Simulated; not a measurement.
# Ta3As: one candidate structure, part 2 of 2

Aim: relax Ta3As from this start, TiAl3 (D0_22) type (I4/mmm, No. 139), and see where it ends.

DFT PBE, scalar-relativistic, plane waves, PAW.

**4. The same system, input altered**

input.yaml reads:

```yaml
crystal:
  lattice:
    - [-1.9789548939, 1.9789548939, 4.4640337694]
    - [1.9789548939, -1.9789548939, 4.4640337694]
    - [1.9789548939, 1.9789548939, -4.4640337694]
  atoms:
    - { symbol: Ta, position: [0.5, 0.5, 0.0] }
    - { symbol: Ta, position: [0.25, 0.75, 0.5] }
    - { symbol: Ta, position: [0.75, 0.25, 0.5] }
    - { symbol: As, position: [0.0, 0.0, 0.0] }
basis:
  ecutwfc: 420
kpoints:
  mp_grid: { grid: [16, 16, 16] }
hamiltonian:
  xc: pbe
scf:
  occupations: { method: gaussian, width: 0.1 }
  max_iter: 100
output:
  forces: true
  eigenvalues: true
  stress: true
total_charge: 6
```

Started as:

```
$ dft run input.yaml --threads 1 --pin off --max-ram 2560MiB --backend cpu --events-out ev --progress --plain --runs-dir out
```

What it wrote (excerpt; [...] marks lines left out):

```text
Warning: RAYON_NUM_THREADS=1 ignored (pool sized by the plan → 1); use --threads N
[...]
Pseudopotentials: kind: paw
Pseudopotential: Ta, paw, valence charge 13, recommended cutoff 420 eV (normal), Ta.paw
Pseudopotential: As, paw, valence charge 15, recommended cutoff 420 eV (normal), As.paw
Functional definition: PBE
[...]
Crystal: 4 atoms, lattice volume = 69.929 Å³
Basis set: ecut = 420 eV, 1371 PW (Γ), exchange–correlation on 72×72×72 points (8 copies of the dense FFT grid, shifted against one another)
Bands: 29, of which v1, the nominal top of the filled ones, is band 24 counted from 1 (23 counted from 0)
Symmetry: 16 space group operations
Space group: I4/mmm (ITA 139), of the structure as read, at distance tolerance 4.1e-5 Å
k-points: 349 of 4096
[...]
SCF iter   1: F=—  HF=-34776.194855 eV  |F-HF|=—  |Δ(HF+E_count)|=         —  Δρ=2.11e-1  dr2=3.81e1  ethr=1.77e-3  ⟨swp⟩=4.2  Hψ=38849  notcnv=0
[...]
the search or the solves at the SCF's close seem to have found levels that the self-consistency loop had missed (the run counts 1). By its estimate they hold under 1e-12 electrons; where the run keeps them, the occupations were computed again with them
[...]
SCF converged after 9 iterations
Free energy (F): -34760.409748 eV
[...]
E sigma→0 (E₀):  -34760.402334 eV
Entropy (-TS):   -0.014827 eV (-3.707 meV/atom)
Fermi energy:    17.228809 eV
[...]
--- Forces (eV/Å), atoms counted from 1 ---
  atom   1  Ta     0.00000000     0.00000000    -0.00000000
  atom   2  Ta     0.00000000    -0.00000000     0.00000000
  atom   3  Ta    -0.00000000     0.00000000     0.00000000
  atom   4  As     0.00000000     0.00000000     0.00000000
[...]
--- Stress (GPa, compression-positive) ---
       79.742740       0.000000       0.000000
        0.000000      79.742740       0.000000
        0.000000       0.000000      69.157984
  P = ⅓ Tr σ = 76.2145 GPa (762.145 kbar)
--- Band table (eV; the first three rows and the last of 349) ---
[...]
```

It took 90 s on 1 thread of Intel Xeon Platinum 8259CL at 2.50GHz (Skylake/Cascade Lake), shared host; peak memory 0.8 GiB.

**5. Checking the result**

This run ends as converged. It gives a pressure of 76 GPa, far from the sound run.

The suspect setting: total_charge is 6. With this charge the calculation describes a differently charged system.

The way back: delete total_charge (the default then holds).

```csv
run,ending,energy change,pressure (GPa),gap (eV),force (eV/Å),cycles,time
step 3,converged,-,0.0,0.00,0.00,-,6 min
altered,converged,not comparable,76.2,0.00,0.00,9,90 s
```

Total energies don't compare across a change of charge; the pressure goes from 0.0 to 76.2 GPa. A charged periodic cell is neutralised by a uniform background, so its energy and pressure also depend on the cell's size.

**6. Results**

The summary covers parts 1 to 2. Changes of volume or cell count from the first structure of part 1.

Formation energies count from the elements, computed with the same settings in runs not shown here.

| quantity | value |
| --- | --- |
| cell (conventional) | a = 3.958 Å, b = 3.958 Å, c = 8.928 Å, α = 90.00°, β = 90.00°, γ = 90.00° |
| space group | I4/mmm (No. 139) |
| volume | 17.48 Å³/atom |
| gap on the mesh | none (metal) |
| formation energy from the elements | +0.023 eV/atom |

**Reading.** The space group stayed I4/mmm, and from the first guess the volume went from 17.78 to 17.48 Å³/atom. The formation energy of +0.02 eV/atom is positive, so the elements lie lower than this structure; another structure of the compound can lie lower. Spin-orbit coupling is left out for Ta.
